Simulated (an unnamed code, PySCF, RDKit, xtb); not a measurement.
# CH6N2Se: a search for the lowest isomer

Given the formula CH6N2Se and nothing else, which arrangement of the atoms is the most stable in the gas at 298.15 K, and what are its properties?

The funnel: GFN2-xTB relaxations, single points with a density functional, relaxations at r2SCAN-D4/def2-SVP, harmonic vibrations, and a last energy at a higher level. All values are calculated.

7 further runs of the same task are left out: 7 set aside as unsound or not needed.

## (1) Drawing up candidates

A program enumerates the bonding patterns with one Lewis structure each (two rings at most, one unusual centre or charged pair), with their diastereomers. O–O, O–halogen and N–halogen bonds and N–N–N chains are not drawn. That gives 55 candidates.

c021 C#[SeH](N)N; c024 N[Se][CH-][NH3+]; c038 C/[SeH]=N\N; c059 N/[SeH]=[C-]/[NH3+]; c064 C[Se@](=N)N; c088 CN[NH2+][Se-]; c092 C[Se][NH2+][NH-]; c134 C=[Se@H](=N)N; c142 C=[SeH][N-][NH3+]; c159 NCN[SeH]; c173 C=[SeH]NN; c177 C[NH2+][N-][SeH]; c185 [CH2-][N@H+](N)[SeH]; c195 NC[NH2+][Se-]; c200 C[Se][N-][NH3+]; c203 N/[SeH]=[C-]\[NH3+]; c233 [NH-][NH2+]C[SeH]; c253 C[Se]NN; c297 CN[SeH]=N; c316 [CH2-][NH2+]N[SeH]; c344 N[CH-][NH2+][SeH]; c350 C[Se@@H]1[N-][NH2+]1; c357 C=[SeH][NH2+][NH-]; c374 C[SeH](=N)=N; c380 C/[SeH]=[NH+]\[NH-]; c382 N=[SeH]CN; c402 C[N-][NH2+][SeH]; c411 C/N=[SeH]\N; c439 CN(N)[SeH]; c450 N/C=[SeH]\N; c459 CN[Se]N; c461 C[SeH]1NN1; c480 NC[Se]N; c507 N/C=[SeH]/N; c530 N[NH2+][CH-][SeH]; c534 [NH3+][N-]C[SeH]; c556 C/N=[SeH]/N; c569 C[N@H+](N)[Se-]; c577 CNN[SeH]; c636 NC(N)[SeH]; and 15 more.

Candidates are built by distance geometry, with a force field where one applies, in up to four conformers (letters a to d). 2 starts with atoms placed at random are added, to find patterns that the rules miss.

## (2) Cheap relaxation of all starts

All 84 starts are relaxed the same way. One of them, c382a (enumerated, embedded by distance geometry and UFF), in full:

Contents of start.xyz:

```xyz
10
c382a
C      0.302223     1.909932     0.041159
N     -1.216769     0.972554    -1.924941
N      0.927272     1.738290     1.338067
Se    -0.927424     0.444320    -0.300100
H     -1.883170     1.734778    -2.079249
H      0.187239    -0.481765    -0.784164
H     -0.250207     2.881070     0.074874
H      1.006597     1.951972    -0.760846
H      1.566544     2.507070     1.514339
H      1.551450     0.832721     1.289035
```

Run with:

```bash
$ xtb start.xyz --gfn 2 --opt
```

The log of the run (excerpt; [...] marks lines left out):

```text
* xtb version 6.7.1
[...]
          :  # basis functions                  28          :
[...]
          :  # electrons                        26          :
[...]
          :  Hamiltonian                  GFN2-xTB          :
[...]
          :  net charge                          0          :
          :  unpaired electrons                  0          :
[...]
   *** convergence criteria satisfied after 12 iterations ***
[...]
   *** GEOMETRY OPTIMIZATION CONVERGED AFTER 30 ITERATIONS ***
[...]
   *** convergence criteria satisfied after 3 iterations ***
[...]
         ::                     SUMMARY                     ::
         :::::::::::::::::::::::::::::::::::::::::::::::::::::
         :: total energy             -14.128128638258 Eh    ::
         :: gradient norm              0.000669407920 Eh/a0 ::
         :: HOMO-LUMO gap              3.504430504707 eV    ::
         ::.................................................::
         :: SCC energy               -14.246984715154 Eh    ::
         :: -> isotropic ES            0.022753853318 Eh    ::
         :: -> anisotropic ES          0.003567786859 Eh    ::
         :: -> anisotropic XC          0.013582597372 Eh    ::
         :: -> dispersion             -0.005293964720 Eh    ::
         :: repulsion energy           0.118856076896 Eh    ::
         :: add. restraining           0.000000000000 Eh    ::
         :: total charge               0.000000000000 e     ::
         :::::::::::::::::::::::::::::::::::::::::::::::::::::
[...]
        13        2.0000           -0.3646719              -9.9232 (HOMO)
        14                         -0.2358865              -6.4188 (LUMO)
[...]
          | TOTAL ENERGY              -14.128128638258 Eh   |
          | GRADIENT NORM               0.000669407920 Eh/α |
          | HOMO-LUMO GAP               3.504430504707 eV   |
           -------------------------------------------------
[...]
```

## (3) Distinct minima at GFN2-xTB

83 of the 84 relaxations converged; 8 ended on a minimum already found. 75 distinct structures remain, the lowest 22 here:

```tsv
label	start	SMILES after	spin	energy (kcal/mol)	note
c636a	drawn	[NH2][CH][NH2].[SeH] ‡	singlet	0.0	loosely bound
c522	random and drawn	[NH2][CH][NH2].[SeH] ‡	singlet	2.1	fell apart
c344b	drawn	[NH2][CH][NH2].[SeH] ‡	singlet	2.4	fell apart
c459b	drawn	CN[Se]N	singlet	5.6	
c742b	drawn	NCN[SeH]	singlet	6.2	bonds changed
c159a	drawn	NCN[SeH]	singlet	6.2	
c958a	drawn	[H]/N=C/N.[SeH2]	singlet	6.4	fell apart
c459a	drawn	CN[Se]N	singlet	6.6	
c480a	drawn	NC[Se]N	singlet	8.5	
c159b	drawn	NCN[SeH]	singlet	9.4	
c195a	drawn	[NH2][CH2][NH2][Se] ‡	singlet	13.8	
c577b	drawn	CNN[SeH]	singlet	14.6	
c480b	drawn	NC[Se]N	singlet	14.8	
c439b	drawn	CN(N)[SeH]	singlet	18.0	
c577a	drawn	CNN[SeH]	singlet	19.4	
c439a	drawn	CN(N)[SeH]	singlet	22.8	
c253a	drawn	C[Se]NN	singlet	24.5	
c759a	drawn	NNC[SeH]	singlet	25.0	
c088a	drawn	[CH3][NH][NH2][Se] ‡	singlet	25.3	
c759b	drawn	NNC[SeH]	singlet	25.5	
c461a	drawn	[CH4].[NH][NH][Se] ‡	singlet	27.6	fell apart
c569a	drawn	[CH3][NH]([NH2])[Se] ‡	singlet	27.8
```

‡ marks the bonded skeleton alone, with all bonds drawn single: no Lewis structure was assigned that passes a check against the bond lengths.

## (4) Screening with a density functional

A choice of the minima (the low ones first, few conformers of a pattern, up to a cap) and the lowest that fell apart get a single point at r2SCAN-D4/def2-SVP on the tight-binding geometry, and one at HF/STO-3G for comparison. The lowest singlets are also tried as triplets at the same geometry (label ending in t). Within 30 kcal/mol but not screened, among others: c159b, c569a. The first, c636a:

Contents of input.yaml:

```yaml
crystal:
  periodic: [false, false, false]
  atoms:
    - {symbol: C, position_ang: [0.147109, 1.365421, -0.543617]}
    - {symbol: N, position_ang: [1.294431, 2.086688, -0.330208]}
    - {symbol: "N", position_ang: [-0.943360, 2.109264, -0.917819]}
    - {symbol: Se, position_ang: [-0.400007, 0.214869, 1.401545]}
    - {symbol: H, position_ang: [1.182191, 2.909363, 0.246584]}
    - {symbol: H, position_ang: [2.102440, 1.542574, -0.068001]}
    - {symbol: H, position_ang: [0.298782, 0.485774, -1.162311]}
    - {symbol: H, position_ang: [-1.781887, 1.574285, -1.087879]}
    - {symbol: H, position_ang: [-1.119090, 2.927395, -0.350240]}
    - {symbol: H, position_ang: [0.550086, -0.827934, 1.184762]}
basis:
  gaussian: {orbitals: def2-SVP}
scf: {lower_state_search: "off"}
magnetization: {spin_polarized: false, initial_magnetization: 0}
hamiltonian: {xc: {name: r2SCAN}, dispersion: d4}
```

Run with:

```bash
$ dft run input.yaml --threads 2 --pin off --max-ram 4350MiB --events-out events.jsonl --progress --plain --runs-dir runs
```

The log of the run (excerpt; [...] marks lines left out):

```text
Warning: RAYON_NUM_THREADS=2 ignored (pool sized by the plan → 2); use --threads N
Functional definition: r2SCAN
  name "r2SCAN"
[...]
1196 factors; their error is unknown
[...]
mean field -69450.48661370 eV, -2552.2583078227 hartree, gradient 1.9e-6 eV, S^2 0.000000; 0 other end points of the search recorded, 0 dependent functions left out
reference -69450.48662253 eV, -2552.2583081473 hartree; 30, 30 occupied and 74, 74 virtual orbitals, 1196 factors
Total energy: -69450.53319396 eV, -2552.2600196160 hartree
Checks for a lower state left out: stability, starts, cluster_reference, orbital_swaps, neighbouring_geometries, increment
```

Run time: 2 s. Hardware: 2 threads of Arm Neoverse V2, shared host.

Relative energies in kcal/mol, each column from its lowest structure that stays in one piece:

```tsv
label	SMILES	spin	GFN2-xTB	HF/STO-3G	r2SCAN-D4/def2-SVP
c636a	[NH2][CH][NH2].[SeH] ‡	singlet	0.0	23.9	0.0
c522	[NH2][CH][NH2].[SeH] ‡	singlet	2.1	63.4	2.6
c480a	NC[Se]N	singlet	8.5	2.3	8.1
c159a	NCN[SeH]	singlet	6.2	1.4	11.4
c480b	NC[Se]N	singlet	14.8	4.4	12.1
c742b	NCN[SeH]	singlet	6.2	2.9	12.3
c459b	CN[Se]N	singlet	5.6	0.0	12.6
c195a	[NH2][CH2][NH2][Se] ‡	singlet	13.8	17.6	15.4
c459a	CN[Se]N	singlet	6.6	2.5	17.0
c759b	NNC[SeH]	singlet	25.5	13.0	26.0
c759a	NNC[SeH]	singlet	25.0	11.5	26.7
c577b	CNN[SeH]	singlet	14.6	16.5	29.4
c439b	CN(N)[SeH]	singlet	18.0	20.6	32.0
c253a	C[Se]NN	singlet	24.5	8.5	34.4
c439a	CN(N)[SeH]	singlet	22.8	14.9	36.4
c088a	[CH3][NH][NH2][Se] ‡	singlet	25.3	32.7	37.2
c577a	CNN[SeH]	singlet	19.4	14.7	37.4
c636at	[NH2][CH][NH2].[SeH] ‡	triplet	–	–	83.1
c480at	NC[Se]N	triplet	–	–	96.3
c159at	NCN[SeH]	triplet	–	–	103.1
```

‡ marks the bonded skeleton alone, with all bonds drawn single: no Lewis structure was assigned that passes a check against the bond lengths.

Measured from c636a, GFN2-xTB misplaces c577a by 18 kcal/mol against r2SCAN-D4/def2-SVP, so minima dropped on its energies alone could hide the lowest isomer.

## (5) Refinement at r2SCAN-D4/def2-SVP

6 candidates are relaxed at r2SCAN-D4/def2-SVP (chosen among the lowest in one piece). The first, c636a:

Contents of input.yaml:

```yaml
crystal:
  periodic: [false, false, false]
  atoms:
    - {symbol: C, position_ang: [0.147109, 1.365421, -0.543617]}
    - {symbol: "N", position_ang: [1.294431, 2.086688, -0.330208]}
    - {symbol: N, position_ang: [-0.943360, 2.109264, -0.917819]}
    - {symbol: Se, position_ang: [-0.400007, 0.214869, 1.401545]}
    - {symbol: H, position_ang: [1.182191, 2.909363, 0.246584]}
    - {symbol: H, position_ang: [2.102440, 1.542574, -0.068001]}
    - {symbol: H, position_ang: [0.298782, 0.485774, -1.162311]}
    - {symbol: H, position_ang: [-1.781887, 1.574285, -1.087879]}
    - {symbol: H, position_ang: [-1.119090, 2.927395, -0.350240]}
    - {symbol: H, position_ang: [0.550086, -0.827934, 1.184762]}
basis:
  gaussian:
    orbitals: def2-SVP
hamiltonian:
  xc: r2scan
  dispersion: d4
scf:
  lower_state_search: off
relax:
  f_tol: 0.003
```

Run with:

```bash
$ dft run input.yaml --threads 2 --pin off --max-ram 4350MiB --events-out events.jsonl --progress --plain --runs-dir runs
```

The log of the run (excerpt; [...] marks lines left out):

```text
Warning: RAYON_NUM_THREADS=2 ignored (pool sized by the plan → 2); use --threads N
[...]
Functional definition: r2SCAN
  name "r2SCAN"
[...]
1196 factors; their error is unknown
[...]
mean field -69450.48661270 eV, -2552.2583077860 hartree, gradient 3.8e-6 eV, S^2 0.000000; 0 other end points of the search recorded, 0 dependent functions left out
[...]
reference -69450.48662153 eV, -2552.2583081105 hartree; 30, 30 occupied and 74, 74 virtual orbitals, 1196 factors
[...]
Atom 6 at     0.279859     0.502962    -1.247482 Å, force     0.000662    -0.001329    -0.000653 eV/Å
Atom 7 at    -1.804095     1.594385    -1.093488 Å, force    -0.000322    -0.000170    -0.000059 eV/Å
Atom 8 at    -1.163912     2.874305    -0.275094 Å, force     0.000365    -0.000052    -0.000195 eV/Å
Atom 9 at     0.729301    -0.566064     1.310838 Å, force     0.000475    -0.000355     0.000017 eV/Å
Dipole moment:     0.148298     0.136499    -0.041281 e Å
Checks for a lower state left out: stability, starts, cluster_reference, orbital_swaps, neighbouring_geometries, increment
```

Run time: 27 s. Hardware: 2 threads of Arm Neoverse V2, shared host.

Energy change by step (eV): 0.0000, -0.0588, -0.0967, -0.1183, -0.1127, -0.1303, -0.1340, -0.1338, -0.1348, -0.1349, -0.1350, -0.1350, -0.1350.

After the run. Bond lengths: C1–N2 1.411 Å, C1–N3 1.414 Å, C1–Se4 2.145 Å, N2–H5 1.021 Å, N2–H6 1.017 Å, C1–H7 1.098 Å, N3–H8 1.018 Å, N3–H9 1.020 Å, Se4–H10 1.473 Å. Some angles: N2–C1–N3 112.4°, N2–C1–Se4 112.9°, N3–C1–Se4 108.2°, C1–N2–H5 111.4°, C1–N2–H6 111.3°, N2–C1–H7 110.5°, N3–C1–H7 110.6°, Se4–C1–H7 101.7°, C1–N3–H8 111.4°, C1–N3–H9 111.9°.

## (6) Ranking at r2SCAN-D4/def2-SVP

```tsv
label	spin	r2SCAN-D4/def2-SVP (kcal/mol)	r2SCAN-D4/def2-SVP, relaxed (kcal/mol)	time	note
c636a	singlet	0.0	0.0	27 s	rearranged to NC(N)[SeH]
c480a	singlet	8.1	10.7	33 s	
c159a	singlet	11.4	13.5	23 s	
c742b	singlet	12.3	13.9	21 s	
c480b	singlet	12.1	14.4	20 s	
c459b	singlet	12.6	15.3	15 s
```

c636a: Bond lengths: C1–N2 1.411 Å, C1–N3 1.414 Å, C1–Se4 2.145 Å, N2–H5 1.021 Å, N2–H6 1.017 Å, C1–H7 1.098 Å, N3–H8 1.018 Å, N3–H9 1.020 Å, Se4–H10 1.473 Å. Some angles: N2–C1–N3 112.4°, N2–C1–Se4 112.9°, N3–C1–Se4 108.2°, C1–N2–H5 111.4°, C1–N2–H6 111.3°, N2–C1–H7 110.5°, N3–C1–H7 110.6°, Se4–C1–H7 101.7°, C1–N3–H8 111.4°, C1–N3–H9 111.9°.

c480a: Bond lengths: C1–N2 1.424 Å, C1–Se4 2.015 Å, N3–Se4 1.873 Å, N2–H5 1.019 Å, N2–H6 1.019 Å, C1–H7 1.099 Å, C1–H8 1.099 Å, N3–H9 1.021 Å, N3–H10 1.021 Å. Some angles: N2–C1–Se4 113.2°, C1–Se4–N3 96.5°, C1–N2–H5 112.1°, C1–N2–H6 112.1°, N2–C1–H7 111.3°, N2–C1–H8 111.3°, Se4–C1–H7 106.0°, Se4–C1–H8 106.0°, Se4–N3–H9 108.8°, Se4–N3–H10 108.8°.

c159a: Bond lengths: C1–N2 1.436 Å, C1–N3 1.473 Å, N3–Se4 1.880 Å, N2–H5 1.020 Å, N2–H6 1.021 Å, C1–H7 1.109 Å, C1–H8 1.103 Å, N3–H9 1.023 Å, Se4–H10 1.477 Å. Some angles: N2–C1–N3 111.9°, C1–N3–Se4 115.1°, C1–N2–H5 111.2°, C1–N2–H6 109.8°, N2–C1–H7 108.1°, N2–C1–H8 109.9°, N3–C1–H7 113.4°, N3–C1–H8 106.6°, C1–N3–H9 110.1°, Se4–N3–H9 106.8°.

c742b: Bond lengths: C1–N2 1.454 Å, C1–N3 1.448 Å, N3–Se4 1.889 Å, C1–H5 1.102 Å, C1–H6 1.112 Å, N2–H7 1.019 Å, N2–H8 1.020 Å, Se4–H9 1.478 Å, N3–H10 1.022 Å. Some angles: N2–C1–N3 114.2°, C1–N3–Se4 112.1°, C1–N2–H7 111.7°, C1–N2–H8 111.7°, N2–C1–H5 107.9°, N2–C1–H6 113.9°, N3–C1–H5 108.0°, N3–C1–H6 105.2°, C1–N3–H10 109.6°, Se4–N3–H10 106.6°.

## (7) Vibrations and thermal terms

The lowest few in one piece go on as finalists (c742b, c480b, c459b drop out). Harmonic vibrations at r2SCAN-D4/def2-SVP test each finalist and give the zero-point energy and the thermal terms. The first, c636a:

Contents of input.yaml:

```yaml
crystal:
  periodic: [false, false, false]
  atoms:
    - symbol: C
      position_ang: [0.120243, 1.324586, -0.536339]
    - symbol: "N"
      position_ang: [1.311259, 2.058868, -0.352381]
    - symbol: N
      position_ang: [-0.956939, 2.140888, -0.953530]
    - symbol: Se
      position_ang: [-0.485598, 0.262505, 1.225690]
    - symbol: H
      position_ang: [1.214175, 2.745686, 0.396455]
    - symbol: H
      position_ang: [2.086401, 1.449580, -0.101853]
    - symbol: H
      position_ang: [0.279859, 0.502962, -1.247482]
    - symbol: H
      position_ang: [-1.804095, 1.594385, -1.093488]
    - symbol: H
      position_ang: [-1.163912, 2.874305, -0.275094]
    - symbol: H
      position_ang: [0.729301, -0.566064, 1.310838]
basis:
  gaussian:
    orbitals: def2-SVP
hamiltonian:
  xc: r2scan
  dispersion: d4
scf:
  lower_state_search: off
phonons: {}
```

Run with:

```bash
$ dft run input.yaml --threads 2 --pin off --max-ram 4350MiB --events-out events.jsonl --progress --plain --runs-dir runs
```

The log of the run (excerpt; [...] marks lines left out):

```text
Warning: RAYON_NUM_THREADS=2 ignored (pool sized by the plan → 2); use --threads N
Functional definition: r2SCAN
  name "r2SCAN"
[...]
1196 factors; their error is unknown
[...]
mean field -69450.62165191 eV, -2552.2632703857 hartree, gradient 7.7e-6 eV, S^2 0.000000; 0 other end points of the search recorded, 0 dependent functions left out
[...]
reference -69450.62166059 eV, -2552.2632707046 hartree; 30, 30 occupied and 74, 74 virtual orbitals, 1196 factors
[...]
Atom 9 at     0.729301    -0.566064     1.310838 Å, force     0.000501    -0.000360     0.000011 eV/Å
Dipole moment:     0.148297     0.136500    -0.041282 e Å
Vibrations: 162.23 218.60 246.11 259.30 339.29 482.20 550.23 649.16 767.02 855.19 993.74 1076.79 1160.65 1238.69 1361.33 1448.18 1624.71 1658.56 2416.17 3125.73 3514.25 3516.14 3615.54 3616.79 cm⁻¹, zero-point energy 2.163314 eV
Checks for a lower state left out: stability, starts, cluster_reference, orbital_swaps, neighbouring_geometries, increment
```

Run time: 1.9 min. Hardware: 2 threads of Arm Neoverse V2, shared host.

## (8) Zero-point energy and free-energy terms

At 298.15 K and 1 atm, ideal gas, rigid rotor and harmonic oscillator:

```tsv
label	SMILES	spin	point group	lowest mode (cm⁻¹)	zero-point (kcal/mol)	G − E (kcal/mol)
c636a	NC(N)[SeH]	singlet	C1	162	49.9	30.6
c480a	NC[Se]N	singlet	Cs	30	51.0	31.4
c159a	NCN[SeH]	singlet	C1	98	50.0	30.9
```

Chiral structures get −RT ln 2 for their mirror image.

## (9) Last filter: a higher level

Each finalist gets a single point at CCSD(T)/def2-SVP + MP2/def2-TZVPP - MP2/def2-SVP.

c636a, CCSD(T)/def2-SVP:

Contents of input.yaml:

```yaml
crystal:
  periodic: [false, false, false]
  atoms:
    - {symbol: C, position_ang: [0.120243, 1.324586, -0.536339]}
    - {symbol: "N", position_ang: [1.311259, 2.058868, -0.352381]}
    - {symbol: "N", position_ang: [-0.956939, 2.140888, -0.953530]}
    - {symbol: Se, position_ang: [-0.485598, 0.262505, 1.225690]}
    - {symbol: H, position_ang: [1.214175, 2.745686, 0.396455]}
    - {symbol: H, position_ang: [2.086401, 1.449580, -0.101853]}
    - {symbol: H, position_ang: [0.279859, 0.502962, -1.247482]}
    - {symbol: H, position_ang: [-1.804095, 1.594385, -1.093488]}
    - {symbol: H, position_ang: [-1.163912, 2.874305, -0.275094]}
    - {symbol: H, position_ang: [0.729301, -0.566064, 1.310838]}
basis:
  gaussian:
    orbitals: def2-SVP
total_charge: 0
correlation:
  method: ccsd_t
  frozen_orbitals: {"N": 1, Se: 9, C: 1, H: 0}
```

Run with:

```bash
$ dft run input.yaml --threads 2 --pin off --max-ram 4350MiB --events-out events.jsonl --progress --plain --runs-dir runs
```

The log of the run (excerpt; [...] marks lines left out):

```text
Warning: RAYON_NUM_THREADS=2 ignored (pool sized by the plan → 2); use --threads N
Functional definition: HF
  name "HF"
[...]
1055 factors; integrals over basis functions are off by at most 1.3e-3 eV
[...]
mean field -69380.09736642 eV, -2549.6715506970 hartree, gradient 3.0e-6 eV, S^2 0.000000; 0 other end points of the search recorded, 0 dependent functions left out
12 core orbitals not correlated: weight in the atoms' cores, before any rotation towards them, 1.000 or more for the frozen orbitals, at most 0.000 for the correlated occupied ones
reference -69380.09736642 eV, -2549.6715506970 hartree; 18, 18 occupied and 74, 74 virtual orbitals, 1055 factors
second order -19.76777427 eV of doubles, -0.00000000 eV of singles
cycle   1  -20.12488876 eV  change   -3.6e-1 eV  update   9.1e-2
[...]
cycle   9  -20.70753633 eV  change   -1.2e-5 eV  update   3.5e-5
perturbative correction -0.60444431 eV, -0.0222129188 hartree
Total energy: -69401.40934706 eV, -2550.4547515396 hartree
```

Run time: 10 s. Hardware: 2 threads of Arm Neoverse V2, shared host.

## (10) c636a at MP2/def2-TZVPP

Contents of input.yaml:

```yaml
crystal:
  periodic: [false, false, false]
  atoms:
    - symbol: C
      position_ang: [0.120243, 1.324586, -0.536339]
    - symbol: N
      position_ang: [1.311259, 2.058868, -0.352381]
    - symbol: "N"
      position_ang: [-0.956939, 2.140888, -0.953530]
    - symbol: Se
      position_ang: [-0.485598, 0.262505, 1.225690]
    - symbol: H
      position_ang: [1.214175, 2.745686, 0.396455]
    - symbol: H
      position_ang: [2.086401, 1.449580, -0.101853]
    - symbol: H
      position_ang: [0.279859, 0.502962, -1.247482]
    - symbol: H
      position_ang: [-1.804095, 1.594385, -1.093488]
    - symbol: H
      position_ang: [-1.163912, 2.874305, -0.275094]
    - symbol: H
      position_ang: [0.729301, -0.566064, 1.310838]
basis:
  gaussian: {orbitals: def2-TZVPP}
correlation: {method: mp2, frozen_orbitals: {"N": 1, Se: 9, C: 1, H: 0}}
```

Run with:

```bash
$ dft run input.yaml --threads 2 --pin off --max-ram 4350MiB --events-out events.jsonl --progress --plain --runs-dir runs
```

The log of the run (excerpt; [...] marks lines left out):

```text
Warning: RAYON_NUM_THREADS=2 ignored (pool sized by the plan → 2); use --threads N
Functional definition: HF
  name "HF"
[...]
1363 factors; integrals over basis functions are off by at most 1.1e-3 eV
[...]
mean field -69393.01026092 eV, -2550.1460908172 hartree, gradient 4.6e-6 eV, S^2 0.000000; 0 other end points of the search recorded, 0 dependent functions left out
12 core orbitals not correlated: weight in the atoms' cores, before any rotation towards them, 1.000 or more for the frozen orbitals, at most 0.000 for the correlated occupied ones
reference -69393.01026092 eV, -2550.1460908172 hartree; 18, 18 occupied and 195, 195 virtual orbitals, 1363 factors
second order -24.03007061 eV of doubles, -0.00000000 eV of singles
Total energy: -69417.04033153 eV, -2551.0291796238 hartree
```

It took 4.8 s on 2 threads of Arm Neoverse V2, shared host.

## (11) c480a at CCSD(T)/def2-SVP

Contents of input.yaml:

```yaml
crystal:
  periodic: [false, false, false]
  atoms:
    - symbol: C
      position_ang: [-0.538364, 1.486555, -0.651020]
    - symbol: "N"
      position_ang: [-0.963565, 0.569507, -1.654414]
    - symbol: "N"
      position_ang: [1.273892, 2.390686, 1.428338]
    - symbol: Se
      position_ang: [1.164437, 0.924067, 0.268249]
    - symbol: H
      position_ang: [-1.153797, -0.356095, -1.272860]
    - symbol: H
      position_ang: [-0.274591, 0.467725, -2.398363]
    - symbol: H
      position_ang: [-0.339695, 2.480498, -1.077051]
    - symbol: H
      position_ang: [-1.292663, 1.588143, 0.142456]
    - symbol: H
      position_ang: [2.159207, 2.872352, 1.267780]
    - symbol: H
      position_ang: [1.281797, 2.049925, 2.390306]
basis:
  gaussian:
    orbitals: def2-SVP
correlation:
  method: ccsd_t
  frozen_orbitals: {"N": 1, Se: 9, C: 1, H: 0}
```

Run with:

```bash
$ dft run input.yaml --threads 2 --pin off --max-ram 4350MiB --events-out events.jsonl --progress --plain --runs-dir runs
```

The log of the run (excerpt; [...] marks lines left out):

```text
Warning: RAYON_NUM_THREADS=2 ignored (pool sized by the plan → 2); use --threads N
Functional definition: HF
  name "HF"
[...]
1054 factors; integrals over basis functions are off by at most 1.1e-3 eV
[...]
mean field -69379.68611845 eV, -2549.6564376127 hartree, gradient 5.7e-6 eV, S^2 0.000000; 0 other end points of the search recorded, 0 dependent functions left out
12 core orbitals not correlated: weight in the atoms' cores, before any rotation towards them, 1.000 or more for the frozen orbitals, at most 0.000 for the correlated occupied ones
reference -69379.68611845 eV, -2549.6564376127 hartree; 18, 18 occupied and 74, 74 virtual orbitals, 1054 factors
second order -19.73195781 eV of doubles, -0.00000000 eV of singles
cycle   1  -20.09250093 eV  change   -3.6e-1 eV  update   9.2e-2
[...]
cycle  10  -20.69352088 eV  change    1.5e-5 eV  update   1.8e-5
perturbative correction -0.59367450 eV, -0.0218171353 hartree
Total energy: -69400.97331382 eV, -2550.4387276137 hartree
```

It took 11 s on 2 threads of Arm Neoverse V2, shared host.

(Continued in part 2 of 2.)
